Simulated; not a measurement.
# FTl (TlF): CCSD(T)/def2-TZVPPD (core potential)

What is the energy change on altering one bond length of FTl (TlF) at CCSD(T)/def2-TZVPPD (core potential)? 

Program for the calculation: unnamed code.

## 1. The structure to begin with

FTl: 2 atoms, total charge 0, spin state singlet. SMILES: `[F][Tl]`. Geometry: the measured bond length.

Bond lengths: F1–Tl2 2.084 Å.

## 2. A single-point energy at CCSD(T)/def2-TZVPPD (core potential)

Contents of in.yaml:

```yaml
crystal:
  periodic: [false, false, false]
  atoms:
    - {symbol: F, position_ang: [0.000000, 0.000000, 0.000000]}
    - {symbol: Tl, position_ang: [0.000000, 0.000000, 2.084438]}
basis:
  gaussian:
    orbitals: def2-TZVPPD.json
scf:
  omitted_lower_state_checks: [cluster_reference, increment]
accuracy: high
correlation:
  method: ccsd_t
  frozen_orbitals: {F: 1, Tl: 4}
```

The basis set def2-TZVPPD is read from a file made from the Basis Set Exchange's data (not shown).

The run is started by

```sh
dft run in.yaml --threads 1 --pin off --max-ram 3480MiB --events-out events.jsonl --progress --plain --runs-dir runs
```

Standard output:

```text
Warning: RAYON_NUM_THREADS=1 ignored (pool sized by the plan → 1); use --threads N
Functional definition: HF
  name "HF"
  exchange = exact_x
  correlation = 0
these checks for a lower state are left out or cut short: cluster_reference, increment
1498 factors; integrals over basis functions are off by at most 4.0e-9 eV
mean field evaluation 1: about -7372.8290 eV, gradient 3.8e1 eV
mean field evaluation 2: about -7372.8312 eV, gradient 3.8e1 eV
mean field evaluation 4: about -7375.4775 eV, gradient 1.8e0 eV
mean field evaluation 8: about -7375.4978 eV, gradient 1.7e-1 eV
mean field -7375.49801804 eV, -271.0445528708 hartree, gradient 9.7e-8 eV, S^2 0.000000; 0 other end points of the search recorded, 0 dependent functions left out
5 core orbitals not correlated: weight in the atoms' cores, before any rotation towards them, 1.000 or more for the frozen orbitals, at most 0.000 for the correlated occupied ones
reference -7375.49801804 eV, -271.0445528708 hartree; 10, 10 occupied and 81, 81 virtual orbitals, 1498 factors
second order -17.05640474 eV of doubles, -0.00000000 eV of singles
cycle   1  -15.74366306 eV  change     1.3e0 eV  update   1.2e-1
cycle   2  -16.15932145 eV  change   -4.2e-1 eV  update   4.8e-2
cycle   3  -16.26583024 eV  change   -1.1e-1 eV  update   2.3e-2
cycle   4  -16.25701681 eV  change    8.8e-3 eV  update   7.6e-3
cycle   5  -16.24881349 eV  change    8.2e-3 eV  update   3.1e-3
cycle   6  -16.24814796 eV  change    6.7e-4 eV  update   1.4e-3
cycle   7  -16.24913328 eV  change   -9.9e-4 eV  update   5.3e-4
cycle   8  -16.24914490 eV  change   -1.2e-5 eV  update   2.0e-4
cycle   9  -16.24903536 eV  change    1.1e-4 eV  update   5.9e-5
cycle  10  -16.24908468 eV  change   -4.9e-5 eV  update   2.6e-5
cycle  11  -16.24906870 eV  change    1.6e-5 eV  update   1.2e-5
cycle  12  -16.24905179 eV  change    1.7e-5 eV  update   5.0e-6
cycle  13  -16.24905771 eV  change   -5.9e-6 eV  update   1.6e-6
cycle  14  -16.24905667 eV  change    1.0e-6 eV  update   6.3e-7
cycle  15  -16.24905663 eV  change    3.4e-8 eV  update   2.3e-7
cycle  16  -16.24905685 eV  change   -2.2e-7 eV  update   8.4e-8
cycle  17  -16.24905686 eV  change   -6.6e-9 eV  update   4.2e-8
cycle  18  -16.24905629 eV  change    5.6e-7 eV  update   9.7e-8
cycle  19  -16.24905634 eV  change   -4.2e-8 eV  update   2.5e-8
cycle  20  -16.24905632 eV  change    1.5e-8 eV  update   1.1e-8
cycle  21  -16.24905632 eV  change    4.5e-9 eV  update   3.4e-9
cycle  22  -16.24905632 eV  change   -1.2e-9 eV  update   1.2e-9
perturbative correction -0.45361475 eV, -0.0166700345 hartree
Total energy: -7392.20068910 eV, -271.6583647110 hartree
Checks for a lower state left out: cluster_reference, increment
```

It took 5.1 s on 1 thread of AMD EPYC 9R45 (Zen 5), shared host; peak memory 0.49 GiB.

## 3. The distorted shape

Contents of molecule.yaml:

```yaml
crystal:
  periodic: [false, false, false]
  atoms:
    - {symbol: F, position_ang: [0.000000, 0.000000, -0.625362]}
    - {symbol: Tl, position_ang: [0.000000, 0.000000, 2.084438]}
basis:
  gaussian:
    orbitals: def2-TZVPPD.json
correlation:
  method: ccsd_t
  frozen_orbitals: {F: 1, Tl: 4}
accuracy: high
scf:
  omitted_lower_state_checks: [cluster_reference, increment]
```

The basis set def2-TZVPPD is read from a file made from the Basis Set Exchange's data (not shown).

The run is started by

```sh
dft run molecule.yaml --threads 1 --pin off --max-ram 3480MiB --events-out events.jsonl --progress --plain --runs-dir runs
```

Standard output:

```text
Warning: RAYON_NUM_THREADS=1 ignored (pool sized by the plan → 1); use --threads N
[... 4 set-up lines as earlier in the session ...]
these checks for a lower state are left out or cut short: cluster_reference, increment
1480 factors; integrals over basis functions are off by at most 3.9e-9 eV
mean field evaluation 1: about -7371.2056 eV, gradient 4.1e1 eV
mean field evaluation 2: about -7371.2062 eV, gradient 4.1e1 eV
mean field evaluation 4: about -7374.3471 eV, gradient 2.0e0 eV
mean field evaluation 8: about -7374.3691 eV, gradient 4.0e-1 eV
mean field evaluation 16: about -7374.3697 eV, gradient 2.2e-8 eV
mean field -7374.36970313 eV, -271.0030880628 hartree, gradient 2.4e-8 eV, S^2 0.000000; 0 other end points of the search recorded, 0 dependent functions left out
5 core orbitals not correlated: weight in the atoms' cores, before any rotation towards them, 1.000 or more for the frozen orbitals, at most 0.000 for the correlated occupied ones
reference -7374.36970313 eV, -271.0030880628 hartree; 10, 10 occupied and 81, 81 virtual orbitals, 1480 factors
second order -17.12165949 eV of doubles, -0.00000000 eV of singles
cycle   1  -15.75738607 eV  change     1.4e0 eV  update   1.4e-1
cycle   2  -16.16713339 eV  change   -4.1e-1 eV  update   7.2e-2
cycle   3  -16.29970223 eV  change   -1.3e-1 eV  update   3.3e-2
cycle   4  -16.30797688 eV  change   -8.3e-3 eV  update   1.4e-2
cycle   5  -16.29201484 eV  change    1.6e-2 eV  update   7.2e-3
cycle   6  -16.28944846 eV  change    2.6e-3 eV  update   3.5e-3
cycle   7  -16.29168022 eV  change   -2.2e-3 eV  update   1.6e-3
cycle   8  -16.29242578 eV  change   -7.5e-4 eV  update   5.7e-4
cycle   9  -16.29230630 eV  change    1.2e-4 eV  update   2.1e-4
cycle  10  -16.29222972 eV  change    7.7e-5 eV  update   9.8e-5
cycle  11  -16.29229752 eV  change   -6.8e-5 eV  update   4.4e-5
cycle  12  -16.29224052 eV  change    5.7e-5 eV  update   2.5e-5
cycle  13  -16.29223518 eV  change    5.3e-6 eV  update   1.3e-5
cycle  14  -16.29224154 eV  change   -6.4e-6 eV  update   6.0e-6
cycle  15  -16.29223582 eV  change    5.7e-6 eV  update   3.2e-6
cycle  16  -16.29223411 eV  change    1.7e-6 eV  update   9.7e-7
cycle  17  -16.29223402 eV  change    8.5e-8 eV  update   4.0e-7
cycle  18  -16.29223404 eV  change   -1.8e-8 eV  update   2.0e-7
cycle  19  -16.29223414 eV  change   -9.8e-8 eV  update   9.1e-8
cycle  20  -16.29223419 eV  change   -5.3e-8 eV  update   4.4e-8
cycle  21  -16.29223411 eV  change    8.7e-8 eV  update   9.4e-8
cycle  22  -16.29223413 eV  change   -2.4e-8 eV  update   2.8e-8
cycle  23  -16.29223412 eV  change    6.6e-9 eV  update   1.3e-8
cycle  24  -16.29223412 eV  change   2.9e-10 eV  update   5.0e-9
cycle  25  -16.29223412 eV  change   -1.3e-9 eV  update   2.1e-9
perturbative correction -0.46921340 eV, -0.0172432743 hartree
Total energy: -7391.13115065 eV, -271.6190598979 hartree
Checks for a lower state left out: cluster_reference, increment
```

It took 5.4 s on 1 thread of AMD EPYC 9R45 (Zen 5), shared host; peak memory 0.49 GiB.

## 4. Outcome

At CCSD(T)/def2-TZVPPD (core potential), 5 core orbitals frozen:

```
                                                          quantity          value
                                         first shape: total energy  -271.65836 Eh
          first shape: correlation energy (5 core orbitals frozen)     -613.8 mEh
                                       first shape: (T) correction     -16.67 mEh
                                        first shape: T1 diagnostic          0.018
                                     distorted shape: total energy  -271.61906 Eh
      distorted shape: correlation energy (5 core orbitals frozen)     -616.0 mEh
                                   distorted shape: (T) correction     -17.24 mEh
                                    distorted shape: T1 diagnostic          0.021
energy change with the F1–Tl2 bond stretched from 2.084 to 2.710 Å       1.070 eV
```

**Reading.** With the F1–Tl2 bond stretched from 2.084 to 2.710 Å the energy rises by 1.07 eV (25 kcal/mol). The first shape isn't relaxed at this level, so the change isn't measured from a minimum. The triples (first shape) make up 2.7 % of the correlation energy. The T1 diagnostic (distorted shape) of 0.021 is above the customary mark of 0.02, so a single reference may not serve. The triples (distorted shape) make up 2.8 % of the correlation energy.
